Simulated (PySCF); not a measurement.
**C₅H₈Si: core binding energies at several levels of theory**

Aim: compute the core binding energies of C₅H₈Si (`C#CC[C@@H]1C[SiH2]1`) at several levels, and see how far they spread and what each costs.

Computed with PySCF 2.14.0, with density-fitted response routines of our own, on a single molecule in the gas phase. Atoms count from 0, in the outputs and in this text.

**1. Starting geometry**

14 atoms, charge 0, multiplicity 1; geometry from: GFN2-xTB. The atoms were then displaced at random by about 0.01 Å, so the start is not that level's minimum.

Bonds of the start (Å): C0–C1 1.22, C1–C2 1.46, C2–C3 1.49, C3–C4 1.57, C4–Si5 1.87, Si5–C3 1.91, C0–H6 1.04, C2–H7 1.07, C2–H8 1.13, C3–H9 1.07, C4–H10 1.09, C4–H11 1.09, Si5–H12 1.45, Si5–H13 1.44.

**2. Relaxing the molecule at PBE0-D3(BJ)/def2-SVP**

What the job is given:

```
{"job": {"xc": "PBE0", "basis": "def2-SVP", "d3": "d3bj", "grid": 1, "shake": 0.01, "kind": "geom"}, "charge": 0, "multiplicity": 1}
C      2.967110    -0.842190    -0.233500
C      1.869780    -0.706080     0.280790
C      0.554580    -0.533290     0.888300
C     -0.173910     0.587400     0.227420
C     -1.716310     0.638720     0.512850
Si    -1.303510     0.278850    -1.279100
H      3.897070    -0.929110    -0.687680
H      0.035280    -1.465530     0.816310
H      0.713700    -0.302150     1.981220
H      0.302570     1.536460     0.321100
H     -2.104070    -0.141670     1.172770
H     -2.096640     1.612660     0.820740
H     -1.479890    -1.085790    -1.741440
H     -1.472920     1.336630    -2.247470
```

On the command line:

```sh
OMP_NUM_THREADS=1 python probes_run.py task.json out
```

One launch serves the whole session: the jobs run in the order shown.

The log of the run:

```text
step   0  E = -484.12971297  max force = 0.046700
step   1  E = -484.13252941  max force = 0.013027
step   2  E = -484.13467850  max force = 0.008132
step   3  E = -484.13619624  max force = 0.002535
step   4  E = -484.13642404  max force = 0.001129
step   5  E = -484.13650826  max force = 0.000578
step   6  E = -484.13653640  max force = 0.000327
step   7  E = -484.13655054  max force = 0.000304
optimisation converged
```

Wall time 49 s (1 thread of Arm Neoverse V1, shared host); peak memory 0.5 GiB.

The steps of the relaxation:

| step | energy from step 0 (eV) | largest force component (eV/Å) |
| --- | --- | --- |
| 0 | 0.0000 | 2.4014 |
| 1 | -0.0766 | 0.6699 |
| 2 | -0.1351 | 0.4182 |
| 3 | -0.1764 | 0.1304 |
| 4 | -0.1826 | 0.0581 |
| 5 | -0.1849 | 0.0297 |
| 6 | -0.1857 | 0.0168 |
| 7 | -0.1861 | 0.0156 |

Close pairs (by a distance rule), those that changed most:

| bond | before (Å) | after (Å) | change (Å) |
| --- | --- | --- | --- |
| C3–Si5 | 1.908 | 1.866 | -0.042 |
| Si5–H13 | 1.444 | 1.483 | +0.039 |
| C0–H6 | 1.039 | 1.074 | +0.035 |
| C2–H7 | 1.070 | 1.105 | +0.035 |
| C3–C4 | 1.569 | 1.536 | -0.033 |
| Si5–H12 | 1.452 | 1.484 | +0.033 |
| C3–H9 | 1.066 | 1.097 | +0.031 |
| C2–C3 | 1.491 | 1.519 | +0.028 |

The next job starts from the end point, and lists it.

| at the end point | value |
| --- | --- |
| point group (found at 0.08 Å tolerance) | C1 |
| rotational constants (GHz, main isotopes) | 6.403, 1.598, 1.374 |
| dipole moment (D) | 0.68 |

**3. Core holes by ΔSCF: SCAN, X2C**

What the job is given:

```
{"job": {"kind": "xps"}, "charge": 0, "multiplicity": 1}
C      3.002782    -0.593585     0.653275
C      1.804313    -0.564860     0.823948
C      0.359755    -0.516950     1.013106
C     -0.323838     0.560025     0.187473
C     -1.846870     0.472563     0.006361
Si    -0.872771     0.275281    -1.572676
H      4.066118    -0.618348     0.503980
H     -0.065177    -1.506520     0.766367
H      0.141017    -0.360700     2.085944
H      0.047981     1.568256     0.409907
H     -2.330715    -0.418248     0.425119
H     -2.425391     1.384604     0.188460
H     -0.740648    -1.088935    -2.142066
H     -0.820867     1.391702    -2.547975
```

Level: delta-SCF UKS SCAN, pcX-2 on the ionised atom, pcseg-1 elsewhere, spin-free X2C.

The log of the run:

```text
ground state, core basis on atom 0 (C), 159 functions
  cycle   1  E = -485.11413653  |g| = 5.64e-01
  cycle   2  E = -484.98655626  |g| = 8.34e-01
  cycle   3  E = -485.19421398  |g| = 1.77e-01
  cycle   4  E = -485.20228274  |g| = 8.25e-02
  cycle   5  E = -485.20357965  |g| = 4.19e-02
  cycle   6  E = -485.20404092  |g| = 5.95e-03
  cycle   7  E = -485.20405284  |g| = 1.42e-03
  cycle   8  E = -485.20405261  |g| = 7.66e-04
  cycle   9  E = -485.20405354  |g| = 1.86e-04
  E(ground) = -485.24560026 Eh
hole in C 1s of atom 0
  cycle   1  E = -473.97050214  |g| = 1.50e+00
  cycle   2  E = -469.89787177  |g| = 2.62e+00
  cycle   3  E = -473.98117791  |g| = 9.74e-01
  cycle   4  E = -474.34320703  |g| = 6.38e-01
  cycle   5  E = -474.50046705  |g| = 3.13e-01
  cycle   6  E = -474.54065511  |g| = 9.97e-02
  cycle   7  E = -474.54657143  |g| = 3.08e-02
  cycle   8  E = -474.54726633  |g| = 1.15e-02
  cycle   9  E = -474.54746751  |g| = 7.15e-03
  cycle  10  E = -474.54758649  |g| = 5.07e-03
  cycle  11  E = -474.54763226  |g| = 3.21e-03
  cycle  12  E = -474.54764450  |g| = 8.22e-04
  cycle  13  E = -474.54764592  |g| = 3.34e-04
  E(ion) = -474.58808839 Eh   <S^2> = 0.8307   hole on atom = 1.000   binding energy = 290.006 eV
ground state, core basis on atom 1 (C), 159 functions
  cycle   1  E = -485.20414289  |g| = 6.57e-02
  cycle   2  E = -485.20211721  |g| = 9.46e-02
  cycle   3  E = -485.20387821  |g| = 4.71e-02
  cycle   4  E = -485.20444132  |g| = 8.67e-03
  cycle   5  E = -485.20446215  |g| = 1.37e-03
  cycle   6  E = -485.20446334  |g| = 3.33e-04
  E(ground) = -485.24627718 Eh
hole in C 1s of atom 1
  cycle   1  E = -473.95913549  |g| = 1.51e+00
  cycle   2  E = -471.36966524  |g| = 2.39e+00
  cycle   3  E = -474.20464480  |g| = 6.94e-01
  cycle   4  E = -474.31714612  |g| = 6.50e-01
  cycle   5  E = -474.49707946  |g| = 2.42e-01
  cycle   6  E = -474.52274347  |g| = 9.40e-02
  cycle   7  E = -474.52780581  |g| = 2.15e-02
  cycle   8  E = -474.52836507  |g| = 1.31e-02
  cycle   9  E = -474.52871874  |g| = 9.02e-03
  cycle  10  E = -474.52894771  |g| = 6.39e-03
  cycle  11  E = -474.52903645  |g| = 3.52e-03
  cycle  12  E = -474.52905510  |g| = 1.70e-03
  cycle  13  E = -474.52905735  |g| = 8.88e-04
  cycle  14  E = -474.52905780  |g| = 2.78e-04
  E(ion) = -474.56952809 Eh   <S^2> = 0.8719   hole on atom = 1.000   binding energy = 290.529 eV
ground state, core basis on atom 2 (C), 159 functions
  cycle   1  E = -485.19995458  |g| = 5.98e-02
  cycle   2  E = -485.19933128  |g| = 5.36e-02
  cycle   3  E = -485.19921226  |g| = 5.71e-02
  cycle   4  E = -485.20007004  |g| = 9.83e-03
  cycle   5  E = -485.20009453  |g| = 6.36e-04
  cycle   6  E = -485.20009419  |g| = 2.59e-04
  E(ground) = -485.24098466 Eh
hole in C 1s of atom 2
  cycle   1  E = -473.92067971  |g| = 1.51e+00
  cycle   2  E = -472.84777929  |g| = 2.03e+00
  cycle   3  E = -474.23892046  |g| = 6.91e-01
  cycle   4  E = -474.33172016  |g| = 5.35e-01
  cycle   5  E = -474.48506207  |g| = 9.19e-02
  cycle   6  E = -474.48850203  |g| = 3.56e-02
  cycle   7  E = -474.48910569  |g| = 1.05e-02
  cycle   8  E = -474.48917387  |g| = 5.45e-03
  cycle   9  E = -474.48920270  |g| = 2.53e-03
  cycle  10  E = -474.48921937  |g| = 2.13e-03
  cycle  11  E = -474.48923007  |g| = 1.42e-03
  cycle  12  E = -474.48923932  |g| = 8.76e-04
  cycle  13  E = -474.48924451  |g| = 5.06e-04
  cycle  14  E = -474.48924594  |g| = 2.71e-04
  E(ion) = -474.52966451 Eh   <S^2> = 0.7744   hole on atom = 1.000   binding energy = 291.470 eV
ground state, core basis on atom 3 (C), 159 functions
  cycle   1  E = -485.20185420  |g| = 5.87e-02
  cycle   2  E = -485.20182974  |g| = 2.14e-02
  cycle   3  E = -485.20184569  |g| = 1.97e-02
  cycle   4  E = -485.20194031  |g| = 3.52e-03
  cycle   5  E = -485.20194504  |g| = 1.46e-03
  cycle   6  E = -485.20194593  |g| = 3.54e-04
  E(ground) = -485.24299173 Eh
hole in C 1s of atom 3
  cycle   1  E = -473.94432537  |g| = 1.52e+00
  cycle   2  E = -472.71451598  |g| = 2.15e+00
  cycle   3  E = -474.41363704  |g| = 4.98e-01
  cycle   4  E = -474.36608094  |g| = 5.50e-01
  cycle   5  E = -474.53193439  |g| = 1.13e-01
  cycle   6  E = -474.53791159  |g| = 2.59e-02
  cycle   7  E = -474.53825082  |g| = 7.79e-03
  cycle   8  E = -474.53829107  |g| = 3.26e-03
  cycle   9  E = -474.53830166  |g| = 1.95e-03
  cycle  10  E = -474.53830462  |g| = 1.02e-03
  cycle  11  E = -474.53830713  |g| = 6.56e-04
  cycle  12  E = -474.53830817  |g| = 3.67e-04
  E(ion) = -474.57847162 Eh   <S^2> = 0.7756   hole on atom = 1.000   binding energy = 290.196 eV
ground state, core basis on atom 4 (C), 159 functions
  cycle   1  E = -485.20124552  |g| = 5.77e-02
  cycle   2  E = -485.20116077  |g| = 2.48e-02
  cycle   3  E = -485.20110936  |g| = 2.83e-02
  cycle   4  E = -485.20129429  |g| = 9.21e-03
  cycle   5  E = -485.20131748  |g| = 8.73e-04
  cycle   6  E = -485.20131701  |g| = 1.82e-04
  E(ground) = -485.24246416 Eh
hole in C 1s of atom 4
  cycle   1  E = -473.95485072  |g| = 1.51e+00
  cycle   2  E = -472.70803871  |g| = 2.12e+00
  cycle   3  E = -474.45638497  |g| = 4.01e-01
  cycle   4  E = -474.48464206  |g| = 3.11e-01
  cycle   5  E = -474.52348449  |g| = 1.90e-01
  cycle   6  E = -474.54175552  |g| = 4.20e-02
  cycle   7  E = -474.54253412  |g| = 1.33e-02
  cycle   8  E = -474.54262400  |g| = 5.00e-03
  cycle   9  E = -474.54264237  |g| = 1.49e-03
  cycle  10  E = -474.54264443  |g| = 5.61e-04
  cycle  11  E = -474.54264515  |g| = 2.68e-04
  E(ion) = -474.58251854 Eh   <S^2> = 0.7712   hole on atom = 1.000   binding energy = 290.072 eV
ground state, core basis on atom 5 (Si), 170 functions
  cycle   1  E = -485.29544159  |g| = 2.87e-01
  cycle   2  E = -485.29542233  |g| = 3.90e-02
  cycle   3  E = -485.29511339  |g| = 4.44e-02
  cycle   4  E = -485.29558621  |g| = 1.58e-02
  cycle   5  E = -485.29564208  |g| = 6.12e-03
  cycle   6  E = -485.29565213  |g| = 8.46e-04
  cycle   7  E = -485.29565300  |g| = 1.70e-04
  E(ground) = -485.29528001 Eh
hole in Si 1s of atom 5
  cycle   1  E = -416.37442176  |g| = 4.35e+00
  cycle   2  E = -412.26775375  |g| = 3.04e+00
  cycle   3  E = -395.23325547  |g| = 4.39e+00
  cycle   4  E = -417.01777241  |g| = 7.39e-01
  cycle   5  E = -417.15257164  |g| = 6.75e-01
  cycle   6  E = -417.41761888  |g| = 2.05e-01
  cycle   7  E = -417.42305600  |g| = 1.85e-01
  cycle   8  E = -417.43983859  |g| = 5.62e-02
  cycle   9  E = -417.44156402  |g| = 1.16e-02
  cycle  10  E = -417.44163118  |g| = 3.93e-03
  cycle  11  E = -417.44163877  |g| = 1.59e-03
  cycle  12  E = -417.44163969  |g| = 3.47e-04
  E(ion) = -417.44893057 Eh   <S^2> = 0.7531   hole on atom = 1.000   binding energy = 1846.193 eV
hole in Si 2p of atom 5
  cycle   1  E = -481.03190770  |g| = 1.24e+00
  cycle   2  E = -479.46752916  |g| = 1.66e+00
  cycle   3  E = -481.09190199  |g| = 6.23e-01
  cycle   4  E = -481.34710182  |g| = 1.56e-01
  cycle   5  E = -481.32244748  |g| = 2.65e-01
  cycle   6  E = -481.36081606  |g| = 5.24e-02
  cycle   7  E = -481.36206617  |g| = 2.11e-02
  cycle   8  E = -481.36231975  |g| = 5.57e-03
  cycle   9  E = -481.36233556  |g| = 1.82e-03
  cycle  10  E = -481.36233615  |g| = 8.14e-04
  cycle  11  E = -481.36233756  |g| = 1.87e-04
  E(ion) = -481.37248801 Eh   <S^2> = 0.7517   hole on atom = 1.002   binding energy = 106.745 eV
  2p3/2 = 106.514 eV   2p1/2 = 107.137 eV
```

Wall time 63 s (1 thread of Arm Neoverse V1, shared host); peak memory 0.63 GiB.

The holes in one table. −ε is the ground-state orbital energy:

| hole | stands for | environment | ΔSCF (eV; 2p as the shell's mean) | −ε (eV) | ⟨S²⟩ |
| --- | --- | --- | --- | --- | --- |
| C1s on C0 | C0 | terminal alkyne carbon | 290.01 | 273.3 | 0.831 |
| C1s on C1 | C1 | alkyne carbon | 290.53 (doubtful) | 273.6 | 0.872 |
| C1s on C2 | C2 | propargylic sp3 CH2 | 291.47 | 274.6 | 0.774 |
| C1s on C3 | C3 | three-membered-ring carbon | 290.20 | 274.0 | 0.776 |
| C1s on C4 | C4 | three-membered-ring carbon | 290.07 | 273.7 | 0.771 |
| Si1s on Si5 | Si5 | silicon bonded to 2 C, 2 H, in a 3-membered ring | 1846.19 | 1793.2 | 0.753 |
| Si2p on Si5 | Si5 | silicon bonded to 2 C, 2 H, in a 3-membered ring | 106.72 | 96.1 | 0.752 |

Doubtful: the ion did not converge, its hole moved, or its ⟨S²⟩ is well above 0.75. Rows just under that mark are hardly safer.

With the spin-orbit splitting: Si5 2p3/2 106.51, 2p1/2 107.14 eV. The table gives each 2p level as the mean over the whole 2p shell (two parts 2p3/2, one part 2p1/2), which differs a little from the single hole in the log.

**4. Core holes by ΔSCF: B3LYP, X2C**

The job, as its differences from that of step 3:

```diff
@@ -1,2 +1,2 @@
-{"job": {"kind": "xps"}, "charge": 0, "multiplicity": 1}
+{"job": {"kind": "xps", "xc": "B3LYP"}, "charge": 0, "multiplicity": 1}
 C      3.002782    -0.593585     0.653275
```

With the program's defaults for keys left out, this is: delta-SCF UKS B3LYP, pcX-2 on the ionised atom, pcseg-1 elsewhere, spin-free X2C.

The log of the run:

```text
ground state, core basis on atom 0 (C), 159 functions
  cycle   1  E = -485.28351176  |g| = 4.71e-01
  cycle   2  E = -485.23705454  |g| = 6.08e-01
  cycle   3  E = -485.34212845  |g| = 9.68e-02
  cycle   4  E = -485.34460288  |g| = 2.87e-02
  cycle   5  E = -485.34480991  |g| = 8.13e-03
  cycle   6  E = -485.34481831  |g| = 5.99e-03
  cycle   7  E = -485.34482806  |g| = 7.01e-04
  cycle   8  E = -485.34482890  |g| = 1.37e-04
  E(ground) = -485.34445080 Eh
hole in C 1s of atom 0
  cycle   1  E = -474.11357775  |g| = 1.51e+00
  cycle   2  E = -471.55128713  |g| = 2.36e+00
  cycle   3  E = -474.38640386  |g| = 6.96e-01
  cycle   4  E = -474.57372665  |g| = 4.68e-01
  cycle   5  E = -474.66399511  |g| = 1.89e-01
  cycle   6  E = -474.67828576  |g| = 5.32e-02
  cycle   7  E = -474.67980984  |g| = 1.64e-02
  cycle   8  E = -474.67997470  |g| = 5.02e-03
  cycle   9  E = -474.68000856  |g| = 2.44e-03
  cycle  10  E = -474.68002417  |g| = 1.76e-03
  cycle  11  E = -474.68002876  |g| = 6.34e-04
  cycle  12  E = -474.68002963  |g| = 1.45e-04
  E(ion) = -474.67959146 Eh   <S^2> = 0.7787   hole on atom = 1.000   binding energy = 290.206 eV
ground state, core basis on atom 1 (C), 159 functions
  cycle   1  E = -485.34512878  |g| = 4.59e-02
  cycle   2  E = -485.34470240  |g| = 4.68e-02
  cycle   3  E = -485.34498131  |g| = 3.24e-02
  cycle   4  E = -485.34523960  |g| = 4.45e-03
  cycle   5  E = -485.34524531  |g| = 5.30e-04
  cycle   6  E = -485.34524663  |g| = 7.86e-05
  E(ground) = -485.34488719 Eh
hole in C 1s of atom 1
  cycle   1  E = -474.10346821  |g| = 1.52e+00
  cycle   2  E = -472.03662264  |g| = 2.25e+00
  cycle   3  E = -474.43272868  |g| = 6.03e-01
  cycle   4  E = -474.56729625  |g| = 4.39e-01
  cycle   5  E = -474.64719465  |g| = 1.64e-01
  cycle   6  E = -474.65899492  |g| = 6.74e-02
  cycle   7  E = -474.66130599  |g| = 1.05e-02
  cycle   8  E = -474.66141425  |g| = 5.06e-03
  cycle   9  E = -474.66146610  |g| = 3.11e-03
  cycle  10  E = -474.66149293  |g| = 2.01e-03
  cycle  11  E = -474.66150279  |g| = 5.87e-04
  cycle  12  E = -474.66150389  |g| = 2.35e-04
  E(ion) = -474.66109040 Eh   <S^2> = 0.7877   hole on atom = 1.000   binding energy = 290.721 eV
ground state, core basis on atom 2 (C), 159 functions
  cycle   1  E = -485.34050333  |g| = 4.27e-02
  cycle   2  E = -485.34048390  |g| = 1.75e-02
  cycle   3  E = -485.34050910  |g| = 1.39e-02
  cycle   4  E = -485.34055365  |g| = 2.31e-03
  cycle   5  E = -485.34055621  |g| = 4.99e-04
  E(ground) = -485.34021570 Eh
hole in C 1s of atom 2
  cycle   1  E = -474.06759350  |g| = 1.52e+00
  cycle   2  E = -473.29768232  |g| = 1.88e+00
  cycle   3  E = -474.48592956  |g| = 5.36e-01
  cycle   4  E = -474.53028353  |g| = 4.37e-01
  cycle   5  E = -474.62652372  |g| = 5.45e-02
  cycle   6  E = -474.62779385  |g| = 1.93e-02
  cycle   7  E = -474.62797734  |g| = 4.12e-03
  cycle   8  E = -474.62798611  |g| = 1.44e-03
  cycle   9  E = -474.62798990  |g| = 5.18e-04
  cycle  10  E = -474.62798947  |g| = 3.03e-04
  E(ion) = -474.62758270 Eh   <S^2> = 0.7598   hole on atom = 1.000   binding energy = 291.506 eV
ground state, core basis on atom 3 (C), 159 functions
  cycle   1  E = -485.34209781  |g| = 4.37e-02
  cycle   2  E = -485.34200661  |g| = 2.58e-02
  cycle   3  E = -485.34207370  |g| = 1.99e-02
  cycle   4  E = -485.34217561  |g| = 2.40e-03
  cycle   5  E = -485.34217852  |g| = 5.52e-04
  cycle   6  E = -485.34217853  |g| = 2.04e-04
  E(ground) = -485.34179964 Eh
hole in C 1s of atom 3
  cycle   1  E = -474.09165503  |g| = 1.53e+00
  cycle   2  E = -473.15006732  |g| = 2.02e+00
  cycle   3  E = -474.61148280  |g| = 3.70e-01
  cycle   4  E = -474.60634307  |g| = 3.66e-01
  cycle   5  E = -474.67471767  |g| = 6.86e-02
  cycle   6  E = -474.67691989  |g| = 1.33e-02
  cycle   7  E = -474.67701360  |g| = 2.73e-03
  cycle   8  E = -474.67701889  |g| = 1.20e-03
  cycle   9  E = -474.67702105  |g| = 5.79e-04
  cycle  10  E = -474.67702143  |g| = 2.23e-04
  E(ion) = -474.67657075 Eh   <S^2> = 0.7623   hole on atom = 1.000   binding energy = 290.216 eV
ground state, core basis on atom 4 (C), 159 functions
  cycle   1  E = -485.34174038  |g| = 4.31e-02
  cycle   2  E = -485.34169887  |g| = 2.06e-02
  cycle   3  E = -485.34173071  |g| = 1.69e-02
  cycle   4  E = -485.34179987  |g| = 1.08e-03
  cycle   5  E = -485.34179932  |g| = 6.13e-04
  cycle   6  E = -485.34179942  |g| = 9.69e-05
  E(ground) = -485.34162341 Eh
hole in C 1s of atom 4
  cycle   1  E = -474.10134775  |g| = 1.52e+00
  cycle   2  E = -473.35346104  |g| = 1.89e+00
  cycle   3  E = -474.64275062  |g| = 2.87e-01
  cycle   4  E = -474.67196833  |g| = 1.25e-01
  cycle   5  E = -474.67723690  |g| = 8.14e-02
  cycle   6  E = -474.68046677  |g| = 1.64e-02
  cycle   7  E = -474.68060397  |g| = 3.70e-03
  cycle   8  E = -474.68061132  |g| = 1.79e-03
  cycle   9  E = -474.68061332  |g| = 5.21e-04
  cycle  10  E = -474.68061372  |g| = 1.60e-04
  E(ion) = -474.68042848 Eh   <S^2> = 0.7616   hole on atom = 1.000   binding energy = 290.106 eV
ground state, core basis on atom 5 (Si), 170 functions
  cycle   1  E = -485.40863474  |g| = 1.64e-01
  cycle   2  E = -485.40873062  |g| = 3.46e-02
  cycle   3  E = -485.40876846  |g| = 2.02e-02
  cycle   4  E = -485.40882606  |g| = 5.96e-03
  cycle   5  E = -485.40883633  |g| = 1.02e-03
  cycle   6  E = -485.40883619  |g| = 2.89e-04
  E(ground) = -485.40869030 Eh
hole in Si 1s of atom 5
  cycle   1  E = -416.52592725  |g| = 4.39e+00
  cycle   2  E = -416.60462032  |g| = 2.12e+00
  cycle   3  E = -417.25949471  |g| = 7.51e-01
  cycle   4  E = -417.55952373  |g| = 2.97e-01
  cycle   5  E = -417.60207433  |g| = 1.36e-01
  cycle   6  E = -417.61165346  |g| = 2.97e-02
  cycle   7  E = -417.61175876  |g| = 2.52e-02
  cycle   8  E = -417.61208938  |g| = 3.24e-03
  cycle   9  E = -417.61209423  |g| = 8.39e-04
  cycle  10  E = -417.61209427  |g| = 2.44e-04
  E(ion) = -417.61195601 Eh   <S^2> = 0.7521   hole on atom = 1.000   binding energy = 1844.843 eV
hole in Si 2p of atom 5
  cycle   1  E = -481.15311202  |g| = 1.23e+00
  cycle   2  E = -481.04617114  |g| = 1.08e+00
  cycle   3  E = -481.44967003  |g| = 2.39e-01
  cycle   4  E = -481.48116644  |g| = 1.08e-01
  cycle   5  E = -481.48639050  |g| = 4.78e-02
  cycle   6  E = -481.48750203  |g| = 1.52e-02
  cycle   7  E = -481.48761293  |g| = 4.36e-03
  cycle   8  E = -481.48762282  |g| = 9.59e-04
  cycle   9  E = -481.48762345  |g| = 3.47e-04
  E(ion) = -481.48746840 Eh   <S^2> = 0.7521   hole on atom = 1.002   binding energy = 106.702 eV
  2p3/2 = 106.489 eV   2p1/2 = 107.107 eV
```

Wall time 72 s (1 thread of Arm Neoverse V1, shared host); peak memory 0.73 GiB.

Binding energies by hole, beside the orbital energy of the ground state; the difference holds orbital relaxation and, for a density functional, its self-interaction error:

| hole | stands for | environment | ΔSCF (eV; 2p as the shell's mean) | −ε (eV) | ⟨S²⟩ |
| --- | --- | --- | --- | --- | --- |
| C1s on C0 | C0 | terminal alkyne carbon | 290.21 | 276.7 | 0.779 |
| C1s on C1 | C1 | alkyne carbon | 290.72 | 277.0 | 0.788 |
| C1s on C2 | C2 | propargylic sp3 CH2 | 291.51 | 277.8 | 0.760 |
| C1s on C3 | C3 | three-membered-ring carbon | 290.22 | 277.2 | 0.762 |
| C1s on C4 | C4 | three-membered-ring carbon | 290.11 | 277.0 | 0.762 |
| Si1s on Si5 | Si5 | silicon bonded to 2 C, 2 H, in a 3-membered ring | 1844.84 | 1802.8 | 0.752 |
| Si2p on Si5 | Si5 | silicon bonded to 2 C, 2 H, in a 3-membered ring | 106.69 | 98.7 | 0.752 |

With the spin-orbit splitting: Si5 2p3/2 106.49, 2p1/2 107.11 eV. The table gives each 2p level as the mean over the whole 2p shell (two parts 2p3/2, one part 2p1/2), which differs a little from the single hole in the log.

[end of part 1 of 4]
